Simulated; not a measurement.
# Sb: the cost of one run

Program: an electronic-structure code. Level of theory: DFT PBEsol, scalar-relativistic, plane waves, PAW. These are calculated values, not measurements.

3 further runs of the same task are left out: 1 that didn't finish, 2 set aside as unsound or not needed.

## 1. The starting structure

Symmetry: Im-3m, No. 229, cubic system. The conventional cell has a = 3.272 Å, b = 3.272 Å, c = 3.272 Å, α = 90.00°, β = 90.00°, γ = 90.00°. Nb (site symmetry m-3m) has 8 Nb at 2.83 Å as nearest neighbours.

Coordinates:

```
CELL_PARAMETERS angstrom
-1.63607 1.63607 1.63607
1.63607 -1.63607 1.63607
1.63607 1.63607 -1.63607
ATOMIC_POSITIONS crystal
Nb 0.00000 0.00000 0.00000
```

It goes back to an entry of the Materials Project.

This cell was relaxed beforehand with the same method: volume 17.52 Å³/atom, gap on the mesh none (metal).

(A quick probe on a coarse mesh, which set the mesh and smearing, is not shown.)

## 3. A loose first relaxation (Sb, the other end member)

Contents of input.yaml:

```yaml
crystal:
  lattice:
    - [-1.4605224677, 1.4605224677, 1.4605224677]
    - [1.4605224677, -1.4605224677, 1.4605224677]
    - [1.4605224677, 1.4605224677, -1.4605224677]
  atoms:
    - { symbol: Sb, position: [0.0, 0.0, 0.0] }
basis:
  ecutwfc: 420
kpoints:
  mp_grid: { grid: [10, 10, 10] }
hamiltonian:
  xc: pbesol
scf:
  occupations: { method: gaussian, width: 0.1 }
output:
  forces: true
  stress: true
  eigenvalues: true
relax:
  adjacent_minimum: "off"
  f_tol: 0.05
  max_steps: 60
  cell: { stress_tol: 0.5 }
```

On the command line:

```
> dft run input.yaml --threads 1 --pin off --max-ram 2560MiB --backend cpu --events-out ev --progress --plain --runs-dir out
```

Q: Estimate wall time and peak memory on 1 thread of Intel Xeon Platinum 8488C (Sapphire Rapids), shared host.

About 6.4 s, with a peak of 0.36 GiB.
